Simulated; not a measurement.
# MgZrO3: from a guess to a relaxed structure, part 2 of 2

Where does this trial cell of MgZrO3 go when cell and atoms are let free?

DFT PBE, scalar-relativistic, plane waves, PAW.

**4. Spin check on a coarse mesh**

File input.yaml:

```yaml
crystal:
  lattice:
    - [4.2874209597, 0.0, 0.0]
    - [-2.1437104799, 3.7130154678, 0.0]
    - [0.0, 0.0, 6.282661829]
  atoms:
    - { symbol: Mg, position: [0.0, 0.0, 0.0] }
    - { symbol: Zr, position: [0.0, 0.0, 0.5], spin: 1.0 }
    - { symbol: O, position: [0.5, 0.0, 0.5] }
    - { symbol: O, position: [0.0, 0.5, 0.5] }
    - { symbol: O, position: [0.5, 0.5, 0.5] }
basis:
  ecutwfc: 420
kpoints:
  mp_grid: { grid: [6, 6, 4] }
hamiltonian:
  xc: pbe
scf:
  occupations: { method: gaussian, width: 0.1 }
  lower_state_search: "off"
output:
  forces: true
  stress: true
  eigenvalues: true
  populations: true
magnetization:
  spin_polarized: true
```

Launch:

```sh
> dft run input.yaml --threads 1 --pin off --max-ram 2560MiB --backend cpu --events-out ev --progress --plain --runs-dir out
```

Log, shortened:

```text
[...]
SCF converged after 17 iterations
Magnetization: 0.0385 μB (20.0193 up, 19.9807 down)
Absolute magnetization: 0.0548 μB (∫|ρ↑−ρ↓|, with the PAW one-centre terms)
Spin contamination: 0.0003 ħ² per cell (⟨S²⟩ above its minimum at these occupations)
Per-site moments (μB) at R_I (Å): [(0.005259366355405426, 1.2957990022312502), (0.00925404881726289, 0.8842805729359747), (-0.001134573939772572, 0.8842805729359747), (-0.0011345739397726894, 0.8842805729359747), (-0.0011345739397727068, 0.8842805729359747)]
Free energy (F): -7806.602522 eV
[...]
E sigma→0 (E₀):  -7806.597886 eV
Entropy (-TS):   -0.009271 eV (-1.854 meV/atom)
Fermi energy:    4.709313 eV
[...]
--- Forces (eV/Å), atoms counted from 1 ---
  atom   1  Mg     0.00000000     0.00000000     0.00000000
  atom   2  Zr     0.00000000     0.00000000     0.00000000
  atom   3  O      0.00000000    -0.00000000     0.00000000
  atom   4  O      0.00000000     0.00000000     0.00000000
  atom   5  O      0.00000000     0.00000000     0.00000000
[...]
--- Stress (GPa, compression-positive) ---
        0.359783       0.000000      -0.000000
        0.000000       0.359783      -0.000000
       -0.000000      -0.000000       0.230352
  P = ⅓ Tr σ = 0.3166 GPa (3.166 kbar)
--- Band table (eV; the first three rows and the last of 42) ---
  k-point 0 ↑: bands = ["-71.7504", "-44.1866", "-38.5301", "-38.5301", "-38.4800", "-22.3589", "-22.2500", "-22.2500", "-15.0704", "-12.0791", "-12.0791", "-1.9340", "0.2382", "0.6203", "0.6203", "1.5338", "3.0780", "3.0780", "3.8658", "6.0827", "6.0827", "6.5848", "6.5848", "7.0676", [...]
--- Löwdin populations: 5 sites ---
  site symbol       q [e]    m [muB]
     0     Mg      9.4207    -0.0051
     1     Zr     11.1146     0.0450
     2      O      6.4314    -0.0012
     3      O      6.4314    -0.0012
     4      O      6.4314    -0.0012
  spilling = 0.004265 (of n_electrons = 40.000000)
```

Wall time 5.7 s (1 thread of AMD EPYC 9R45 (Zen 5), shared host); peak memory 0.45 GiB.

Per atom:

```
atom  Löwdin electrons
 Mg1              9.42
 Zr2             11.11
  O3              6.43
  O4              6.43
  O5              6.43
```

The Löwdin counts miss 0.17 of the 40 electrons, which the atomic orbitals do not span, so they are no charges.

The same cell is solved with trial moments on Zr. The largest site moment that stays is 0.01 μB and the cell's total 0.04 μB. The workflow keeps spin only above 0.25 μB on a site, so the next run goes without spin.

**5. Final relaxation**

The end of the coarse run is made exact in the group found at a tolerance of 0.06 Å and reduced to its primitive cell.

File input.yaml:

```yaml
crystal:
  lattice:
    - [4.2874209597, 0.0, 0.0]
    - [-2.1437104799, 3.7130154678, 0.0]
    - [0.0, 0.0, 6.282661829]
  atoms:
    - { symbol: Mg, position: [0.0, 0.0, 0.0] }
    - { symbol: Zr, position: [0.0, 0.0, 0.5] }
    - { symbol: O, position: [0.5, 0.0, 0.5] }
    - { symbol: O, position: [0.0, 0.5, 0.5] }
    - { symbol: O, position: [0.5, 0.5, 0.5] }
basis:
  ecutwfc: 420
kpoints:
  mp_grid: { grid: [12, 12, 6] }
hamiltonian:
  xc: pbe
scf:
  occupations: { method: gaussian, width: 0.1 }
output:
  forces: true
  stress: true
  eigenvalues: true
relax:
  adjacent_minimum: "off"
  f_tol: 0.01
  max_steps: 80
  cell: { stress_tol: 0.05 }
```

Launch:

```sh
> dft run input.yaml --threads 1 --pin off --max-ram 2560MiB --backend cpu --events-out ev --progress --plain --runs-dir out
```

Log:

```text
Warning: RAYON_NUM_THREADS=1 ignored (pool sized by the plan → 1); use --threads N
[... 10 set-up lines as earlier in the session ...]
Crystal: 5 atoms, lattice volume = 100.015 Å³
Basis set: ecut = 420 eV, 1971 PW (Γ), exchange–correlation on 60×60×90 points (8 copies of the dense FFT grid, shifted against one another)
Bands: 25, of which v1, the nominal top of the filled ones, is band 20 counted from 1 (19 counted from 0)
[... 1 set-up line as earlier in the session ...]
Space group: P6/mmm (ITA 191), of the structure as read, at distance tolerance 4.6e-5 Å
k-points: 76 of 864
[... 10 set-up lines as earlier in the session ...]
SCF iter   1: F=—  HF=-7806.648068 eV  |F-HF|=—  |Δ(HF+E_count)|=         —  Δρ=1.62e-2  dr2=4.31e-1  ethr=1.77e-3  ⟨swp⟩=5.2  Hψ=8247  notcnv=0
preconditioner: auto → LDOS  [metal: Δε(μ)=0.072 eV  Ē_g=8.311 eV  σ=0.100 eV  W_gap=0.37  n_scr=22 (ndim 8)  ℏωp=17.9 eV  f_vac=0.095  D(μ)=1.01/eV (n_scr^D=2)  β→1.0]
SCF iter   2: F=—  HF=-7806.632645 eV  |F-HF|=—  |Δ(HF+E_count)|=   1.54e-2  Δρ=1.81e-2  dr2=3.71e-1  ethr=1.08e-3  ⟨swp⟩=2.0  Hψ=3588  notcnv=0  defer=45
SCF iter   3: F=—  HF=-7806.580299 eV  |F-HF|=—  |Δ(HF+E_count)|=   5.23e-2  Δρ=3.25e-3  dr2=1.79e-2  ethr=9.26e-4  ⟨swp⟩=2.1  Hψ=2847  notcnv=0  defer=45
SCF iter   4: F=—  HF=-7806.577976 eV  |F-HF|=—  |Δ(HF+E_count)|=   2.32e-3  Δρ=5.48e-4  dr2=3.39e-4  ethr=4.49e-5  ⟨swp⟩=1.1  Hψ=2464  notcnv=0  defer=38
SCF iter   5: F=—  HF=-7806.578001 eV  |F-HF|=—  |Δ(HF+E_count)|=   2.48e-5  Δρ=1.08e-4  dr2=1.20e-5  ethr=8.47e-7  ⟨swp⟩=2.0  Hψ=2706  notcnv=0  defer=38
SCF iter   6: F=—  HF=-7806.578069 eV  |F-HF|=—  |Δ(HF+E_count)|=   6.83e-5  Δρ=2.13e-5  dr2=3.52e-7  ethr=2.99e-8  ⟨swp⟩=2.0  Hψ=3175  notcnv=0  defer=38
SCF iter   7: F=-7806.578070 eV  HF=-7806.578070 eV  |F-HF|=1.20e-8  |Δ(HF+E_count)|=   1.87e-7  Δρ=4.13e-6  dr2=2.27e-8  ethr=2.50e-10  ⟨swp⟩=6.9  Hψ=8102  notcnv=0
SCF 1 converged in 7 iterations: F = -7806.578070 eV  dr2 = 2.27e-8
relax step   1: F+E_penalty+E_count = -7806.57806965 eV  Δ(F+E_penalty+E_count) = +0.000e0 eV  max|allowed force component| = 4.940e-30 eV/Å  Δτ_max = 0.0000 Å  P = +0.264 GPa  Ω = 100.015 Å³  (7 SCF iters, dr2 threshold 1.00e-7 eV, accepted)
Crystal: 5 atoms, lattice volume = 100.431 Å³
[... 2 set-up lines as earlier in the session ...]
iter 1 solved again at ethr=1.08e-6 eV; its pass at ethr=3.10e-3 eV (dr2=4.34e-4 eV) is discarded
SCF iter   1: F=—  HF=-7806.577559 eV  |F-HF|=—  |Δ(HF+E_count)|=         —  Δρ=4.94e-4  dr2=4.50e-4  ethr=1.08e-6  ⟨swp⟩=2.7  Hψ=10029  notcnv=0
preconditioner: auto → LDOS  [metal: Δε(μ)=0.076 eV  Ē_g=8.641 eV  σ=0.100 eV  W_gap=0.40  n_scr=22 (ndim 8)  ℏωp=18.0 eV  f_vac=0.136  D(μ)=1.25/eV (n_scr^D=2)  β→1.0]
SCF iter   2: F=—  HF=-7806.577494 eV  |F-HF|=—  |Δ(HF+E_count)|=   6.44e-5  Δρ=3.79e-4  dr2=1.76e-4  ethr=1.08e-6  ⟨swp⟩=2.0  Hψ=2803  notcnv=0
SCF iter   3: F=—  HF=-7806.577532 eV  |F-HF|=—  |Δ(HF+E_count)|=   3.84e-5  Δρ=1.18e-4  dr2=1.61e-5  ethr=4.40e-7  ⟨swp⟩=2.1  Hψ=2715  notcnv=0
SCF iter   4: F=—  HF=-7806.577530 eV  |F-HF|=—  |Δ(HF+E_count)|=   2.30e-6  Δρ=2.05e-5  dr2=5.99e-7  ethr=4.02e-8  ⟨swp⟩=2.1  Hψ=2368  notcnv=0
SCF iter   5: F=-7806.577530 eV  HF=-7806.577530 eV  |F-HF|=5.14e-9  |Δ(HF+E_count)|=   3.43e-8  Δρ=2.66e-6  dr2=5.58e-9  ethr=4.94e-10  ⟨swp⟩=5.0  Hψ=7674  notcnv=0
SCF 2 converged in 5 iterations: F = -7806.577530 eV  dr2 = 5.58e-9
relax step   2: F+E_penalty+E_count = -7806.57753014 eV  Δ(F+E_penalty+E_count) = +5.395e-4 eV  max|allowed force component| = 1.682e-29 eV/Å  Δτ_max = 0.0000 Å  P = +0.029 GPa  Ω = 100.431 Å³  energy of the carried Pulay correction = -9.776e-4 eV  (5 SCF iters, dr2 threshold 1.97e-7 eV, accepted)
Crystal: 5 atoms, lattice volume = 100.581 Å³
iter 1 solved again at ethr=2.62e-7 eV; its pass at ethr=3.10e-3 eV (dr2=1.05e-4 eV) is discarded
SCF iter   1: F=—  HF=-7806.577153 eV  |F-HF|=—  |Δ(HF+E_count)|=         —  Δρ=2.54e-4  dr2=1.06e-4  ethr=2.62e-7  ⟨swp⟩=2.0  Hψ=10049  notcnv=0
preconditioner: auto → LDOS  [metal: Δε(μ)=0.068 eV  Ē_g=8.637 eV  σ=0.100 eV  W_gap=0.36  n_scr=22 (ndim 8)  ℏωp=18.0 eV  f_vac=0.135  D(μ)=1.25/eV (n_scr^D=2)  β→1.0]
SCF iter   2: F=—  HF=-7806.577141 eV  |F-HF|=—  |Δ(HF+E_count)|=   1.23e-5  Δρ=2.06e-4  dr2=4.56e-5  ethr=2.62e-7  ⟨swp⟩=2.0  Hψ=2815  notcnv=0
SCF iter   3: F=—  HF=-7806.577202 eV  |F-HF|=—  |Δ(HF+E_count)|=   6.11e-5  Δρ=5.76e-5  dr2=3.89e-6  ethr=1.14e-7  ⟨swp⟩=2.0  Hψ=2649  notcnv=0
SCF iter   4: F=—  HF=-7806.577201 eV  |F-HF|=—  |Δ(HF+E_count)|=   9.26e-7  Δρ=1.09e-5  dr2=1.53e-7  ethr=9.73e-9  ⟨swp⟩=2.0  Hψ=2405  notcnv=0
SCF iter   5: F=-7806.577201 eV  HF=-7806.577201 eV  |F-HF|=5.69e-10  |Δ(HF+E_count)|=   7.66e-9  Δρ=1.01e-6  dr2=8.29e-10  ethr=5.87e-11  ⟨swp⟩=4.4  Hψ=6795  notcnv=0
SCF 3 converged in 5 iterations: F = -7806.577201 eV  dr2 = 8.29e-10
relax step   3: F+E_penalty+E_count = -7806.57720117 eV  Δ(F+E_penalty+E_count) = +3.290e-4 eV  max|allowed force component| = 4.207e-30 eV/Å  Δτ_max = 0.0000 Å  P = -0.009 GPa  Ω = 100.581 Å³  energy of the carried Pulay correction = -1.359e-3 eV  (5 SCF iters, dr2 threshold 2.35e-8 eV, accepted)
Initial wavefunctions: pseudopotential atomic-orbital guess (no wavefunctions were taken with the density)
iter 1 solved again at ethr=3.42e-8 eV; its pass at ethr=3.10e-3 eV (dr2=1.37e-5 eV) is discarded
SCF iter   1: F=—  HF=-7806.578330 eV  |F-HF|=—  |Δ(HF+E_count)|=         —  Δρ=8.97e-5  dr2=4.82e-7  ethr=3.42e-8  ⟨swp⟩=3.4  Hψ=13820  notcnv=0
preconditioner: auto → LDOS  [metal: Δε(μ)=0.065 eV  Ē_g=8.636 eV  σ=0.100 eV  W_gap=0.34  n_scr=22 (ndim 8)  ℏωp=18.0 eV  f_vac=0.135  D(μ)=1.24/eV (n_scr^D=2)  β→1.0]
SCF iter   2: F=—  HF=-7806.578621 eV  |F-HF|=—  |Δ(HF+E_count)|=   2.91e-4  Δρ=2.07e-5  dr2=3.64e-7  ethr=1.21e-9  ⟨swp⟩=2.0  Hψ=2834  notcnv=0
SCF iter   3: F=—  HF=-7806.578620 eV  |F-HF|=—  |Δ(HF+E_count)|=   3.12e-7  Δρ=6.38e-6  dr2=3.20e-8  ethr=9.10e-10  ⟨swp⟩=2.0  Hψ=2776  notcnv=0
SCF iter   4: F=—  HF=-7806.578620 eV  |F-HF|=—  |Δ(HF+E_count)|=   2.40e-7  Δρ=8.12e-7  dr2=2.74e-10  ethr=8.01e-11  ⟨swp⟩=2.0  Hψ=2597  notcnv=0
SCF iter   5: F=-7806.578620 eV  HF=-7806.578620 eV  |F-HF|=3.14e-10  |Δ(HF+E_count)|=   9.41e-9  Δρ=1.79e-7  dr2=2.17e-11  ethr=1.00e-12  ⟨swp⟩=5.1  Hψ=7164  notcnv=0
SCF 4 converged in 5 iterations: F = -7806.578620 eV  dr2 = 2.17e-11
relax step   4: F+E_penalty+E_count = -7806.57862049 eV  Δ(F+E_penalty+E_count) = -1.419e-3 eV  max|allowed force component| = 4.411e-30 eV/Å  Δτ_max = 0.0000 Å  P = +0.015 GPa  Ω = 100.581 Å³  stress off target by 5.15e-2 GPa  SCF on the basis re-selected at this cell (its energy is not comparable with the rows above)  (5 SCF iters)
basis re-selected at this cell: Δ(F+E_penalty+E_count) = -1.419e-3 eV, ΔP = +0.024 GPa vs the last step (what re-selecting the basis moved, of the pressure what is left beyond the Pulay correction that the steps carried, after the strain that the cell walked since its last selection, with what the two solves' SCF thresholds leave and, on support functions, any second-order correction that the steps lacked; it is no measure of the basis error at this ecutwfc). This SCF's stress stands 5.15e-2 GPa from its target on what of the cell is left free (relax.cell.stress_tol is 5.00e-2 GPa) and its largest allowed force component is 4.41e-30 eV/Å (relax.f_tol is 1.00e-2 eV/Å): not within both, so this SCF does not close the relaxation
Crystal: 5 atoms, lattice volume = 100.662 Å³
iter 1 solved again at ethr=8.54e-8 eV; its pass at ethr=3.10e-3 eV (dr2=3.42e-5 eV) is discarded
SCF iter   1: F=—  HF=-7806.578365 eV  |F-HF|=—  |Δ(HF+E_count)|=         —  Δρ=1.46e-4  dr2=3.46e-5  ethr=8.54e-8  ⟨swp⟩=2.0  Hψ=10065  notcnv=0
preconditioner: auto → LDOS  [metal: Δε(μ)=0.065 eV  Ē_g=8.636 eV  σ=0.100 eV  W_gap=0.34  n_scr=22 (ndim 8)  ℏωp=18.0 eV  f_vac=0.135  D(μ)=1.25/eV (n_scr^D=2)  β→1.0]
SCF iter   2: F=—  HF=-7806.578432 eV  |F-HF|=—  |Δ(HF+E_count)|=   6.69e-5  Δρ=1.19e-4  dr2=1.50e-5  ethr=8.54e-8  ⟨swp⟩=2.0  Hψ=2818  notcnv=0
SCF iter   3: F=—  HF=-7806.578430 eV  |F-HF|=—  |Δ(HF+E_count)|=   2.09e-6  Δρ=3.26e-5  dr2=1.26e-6  ethr=3.74e-8  ⟨swp⟩=2.0  Hψ=2652  notcnv=0
SCF iter   4: F=—  HF=-7806.578428 eV  |F-HF|=—  |Δ(HF+E_count)|=   1.17e-6  Δρ=6.31e-6  dr2=5.07e-8  ethr=3.15e-9  ⟨swp⟩=2.1  Hψ=2433  notcnv=0
SCF iter   5: F=-7806.578428 eV  HF=-7806.578428 eV  |F-HF|=1.55e-10  |Δ(HF+E_count)|=   2.91e-9  Δρ=5.49e-7  dr2=2.55e-10  ethr=1.66e-11  ⟨swp⟩=4.3  Hψ=6760  notcnv=0
SCF 5 converged in 5 iterations: F = -7806.578428 eV  dr2 = 2.55e-10
relax step   5: F+E_penalty+E_count = -7806.57842847 eV  Δ(F+E_penalty+E_count) = +1.920e-4 eV  max|allowed force component| = 4.207e-30 eV/Å  Δτ_max = 0.0000 Å  P = +0.003 GPa  Ω = 100.662 Å³  energy of the carried Pulay correction = -2.079e-4 eV  (5 SCF iters, dr2 threshold 6.62e-9 eV, accepted)
iter 1 solved again at ethr=3.02e-8 eV; its pass at ethr=3.10e-3 eV (dr2=1.21e-5 eV) is discarded
SCF iter   1: F=—  HF=-7806.578596 eV  |F-HF|=—  |Δ(HF+E_count)|=         —  Δρ=8.55e-6  dr2=1.19e-8  ethr=3.02e-8  ⟨swp⟩=3.4  Hψ=13866  notcnv=0
preconditioner: auto → LDOS  [metal: Δε(μ)=0.063 eV  Ē_g=8.591 eV  σ=0.100 eV  W_gap=0.34  n_scr=22 (ndim 8)  ℏωp=17.9 eV  f_vac=0.134  D(μ)=1.25/eV (n_scr^D=2)  β→1.0]
SCF iter   2: F=—  HF=-7806.578666 eV  |F-HF|=—  |Δ(HF+E_count)|=   6.95e-5  Δρ=3.00e-6  dr2=6.70e-9  ethr=2.98e-11  ⟨swp⟩=2.2  Hψ=3471  notcnv=0
SCF iter   3: F=—  HF=-7806.578666 eV  |F-HF|=—  |Δ(HF+E_count)|=  9.46e-10  Δρ=9.21e-7  dr2=7.21e-10  ethr=1.67e-11  ⟨swp⟩=2.0  Hψ=2804  notcnv=0
SCF iter   4: F=-7806.578666 eV  HF=-7806.578666 eV  |F-HF|=9.09e-13  |Δ(HF+E_count)|=  9.28e-11  Δρ=1.27e-7  dr2=1.31e-11  ethr=1.00e-12  ⟨swp⟩=3.8  Hψ=7664  notcnv=0
SCF 6 converged in 4 iterations: F = -7806.578666 eV  dr2 = 1.31e-11
relax step   6: F+E_penalty+E_count = -7806.57866582 eV  Δ(F+E_penalty+E_count) = -2.373e-4 eV  max|allowed force component| = 4.629e-30 eV/Å  Δτ_max = 0.0000 Å  P = +0.004 GPa  Ω = 100.662 Å³  stress off target by 1.05e-2 GPa  SCF on the basis re-selected at this cell (its energy is not comparable with the rows above)  (4 SCF iters)
basis re-selected at this cell: Δ(F+E_penalty+E_count) = -2.373e-4 eV, ΔP = +0.002 GPa vs the last step (what re-selecting the basis moved, of the pressure what is left beyond the Pulay correction that the steps carried, after the strain that the cell walked since its last selection, with what the two solves' SCF thresholds leave and, on support functions, any second-order correction that the steps lacked; it is no measure of the basis error at this ecutwfc). This SCF's stress stands 1.05e-2 GPa from its target on what of the cell is left free (relax.cell.stress_tol is 5.00e-2 GPa) and its largest allowed force component is 4.63e-30 eV/Å (relax.f_tol is 1.00e-2 eV/Å): within both
SCF converged after 4 iterations
Free energy (F): -7806.578666 eV
Harris-Foulkes:  -7806.578666 eV  (|F-HF|=9.09e-13)
Internal energy: -7806.572417 eV  (E = F + TS)
E sigma→0 (E₀):  -7806.575541 eV
Entropy (-TS):   -0.006249 eV (-1.250 meV/atom)
Fermi energy:    4.810227 eV
--- Per-component energies (eV) ---
  E_band       = -649.681188
  E_kinetic    = 922.418005
  E_local      = -4845.290826  (includes V_loc(G=0)·N_el)
  E_nonlocal   = 318.480432
  E_hartree    = 1836.276167
  E_xc         = -407.840194
  E_vxc        = -505.146957  (∫ρ·V_xc dr)
  E_paw        = -3717.506061  (= ΣΔE_a)
  E_vpaw       = -212.701059  (= ΣTr[D̂ρ^β])
  E_aug_tail   = 0.006860  (compensation charges beyond the density's cutoff)
  E_ewald      = -1913.116801
  E_smearing   = -0.006249  (= −TS)
  E_closure    = 0.000000  (closes the sum)
  Σ components = -7806.578666   (vs F -7806.578666, Δ=0.00e0)
--- Forces (eV/Å), atoms counted from 1 ---
  atom   1  Mg    -0.00000000     0.00000000     0.00000000
  atom   2  Zr    -0.00000000    -0.00000000     0.00000000
  atom   3  O      0.00000000    -0.00000000     0.00000000
  atom   4  O      0.00000000     0.00000000     0.00000000
  atom   5  O      0.00000000    -0.00000000     0.00000000
  max |Σ_I F_I| component: 8.41e-30 eV/Å
--- Stress (GPa, compression-positive) ---
        0.001471       0.000000       0.000000
        0.000000       0.001471       0.000000
        0.000000       0.000000       0.010538
  P = ⅓ Tr σ = 0.0045 GPa (0.045 kbar)
--- Band table (eV; the first three rows and the last of 76) ---
  k-point 0: bands = ["-71.8207", "-44.2399", "-38.6014", "-38.6014", "-38.5475", "-22.4002", "-22.3044", "-22.3044", "-15.1269", "-12.1435", "-12.1435", "-1.9907", "0.1881", "0.5555", "0.5555", "1.5023", "3.0167", "3.0167", "3.7976", "6.0066", "6.0066", "6.5498", "6.5498", "7.0134", "7.1054"]
  k-point 1: bands = ["-71.8207", "-44.2399", "-38.6014", "-38.6014", "-38.5474", "-22.4003", "-22.3044", "-22.3044", "-15.1269", "-12.1435", "-12.1435", "-1.9904", "0.0950", "0.5559", "0.5559", "1.7540", "3.0156", "3.0156", "3.7978", "5.7797", "6.0069", "6.0069", "6.5270", "6.5270", "8.3579"]
  k-point 2: bands = ["-71.8207", "-44.2400", "-38.6014", "-38.6014", "-38.5474", "-22.4007", "-22.3044", "-22.3044", "-15.1267", "-12.1435", "-12.1435", "-1.9900", "-0.0444", "0.5563", "0.5563", "2.3410", "3.0128", "3.0128", "3.7971", "4.6290", "6.0064", "6.0064", "6.4832", "6.4832", "9.3400"]
  k-point 75: bands = ["-71.8207", "-44.2351", "-38.6017", "-38.6017", "-38.5473", "-22.5200", "-22.5200", "-22.3915", "-13.0932", "-13.0932", "-12.0507", "-0.4896", "-0.4752", "-0.4752", "0.7912", "0.7912", "2.6292", "2.6292", "2.7541", "4.6013", "4.7253", "4.7941", "6.6568", "6.6568", "8.5877"]
--- Relaxed structure (4 steps of the walk, 4 accepted, 2 SCFs on fresh bases) ---
  F+E_penalty+E_count = -7806.57866582 eV   max|allowed force component| = 4.629e-30 eV/Å   (the final SCF, on the basis selected at the relaxed cell)
  cell:  # Å, volume = 100.6616 Å³
    - [4.289861666312236, 2.8883905749524e-11, -3.145737942780831e-30]
    - [-2.1449308331811325, 3.715129181732997, -4.0443061451028424e-19]
    - [-2.0853804616194864e-33, -6.843227038243367e-19, 6.316068274273374]
  atoms:
    - { symbol: Mg, position: [6.004913914827205e-36, 3.025732437564687e-36, 0.0] }
    - { symbol: Zr, position: [-1.2037062152420224e-35, 1.2037062152420224e-35, 0.5] }
    - { symbol: O, position: [0.5, -8.48556825147182e-28, 0.5] }
    - { symbol: O, position: [5.555720095593459e-17, 0.5, 0.5] }
    - { symbol: O, position: [0.5, 0.5, 0.5] }
```

Wall time 25 s (1 thread of AMD EPYC 9R45 (Zen 5), shared host); peak memory 0.51 GiB.

Step by step:

```csv
step,energy from step 1 (eV/cell),largest force component (eV/Å),pressure (GPa),volume (Å³)
1,0.0000,0.0000,0.26,100.02
2,0.0005,0.0000,0.03,100.43
3,0.0009,0.0000,-0.01,100.58
4,-0.0006,0.0000,0.02,100.58
5,-0.0004,0.0000,0.00,100.66
6,-0.0006,0.0000,0.00,100.66
```

Step 1 is the start. Steps 4, 6 each repeat the geometry before them on a plane-wave basis chosen anew, so the energy can jump there without any move.

|  | before | after | change |
| --- | --- | --- | --- |
| a (Å) | 4.287 | 4.290 | +0.1 % |
| b (Å) | 4.287 | 4.290 | +0.1 % |
| c (Å) | 6.283 | 6.316 | +0.5 % |
| volume (Å³/atom) | 20.00 | 20.13 | +0.6 % |
| shortest distance (Å) | 2.144 | 2.145 | +0.1 % |
| space group (0.01 Å) | P6/mmm | P6/mmm | same |

Forces and stress were held to the start's 24 operations: a distortion of lower symmetry was not tested.

**6. Summary of results**

What follows sums up all 2 parts. Changes of volume or cell count from the first structure of part 1.

```
                                                              quantity                                                                       value
                                symmetry at the end (tolerance 0.05 Å)                                                space group P6/mmm (No. 191)
                                                     conventional cell  a = 4.290 Å, b = 4.290 Å, c = 6.316 Å, α = 90.00°, β = 90.00°, γ = 120.00°
                                                                volume                                                               20.13 Å³/atom
energy over the elements (uncorrected; H, N, O, F and Cl as molecules)                                                               -0.81 eV/atom
                                                       gap on the mesh                                                                none (metal)
```

**Reading.** The space group P6/mmm (No. 191) is kept, and the volume per atom grows by 53.9 % from the first guess. It lies below the elements, which doesn't yet make it stable: competing phases were not computed in this session. No finished test with a distortion of lower symmetry is shown, so the end may be a saddle point. Other magnetic orders were not searched.
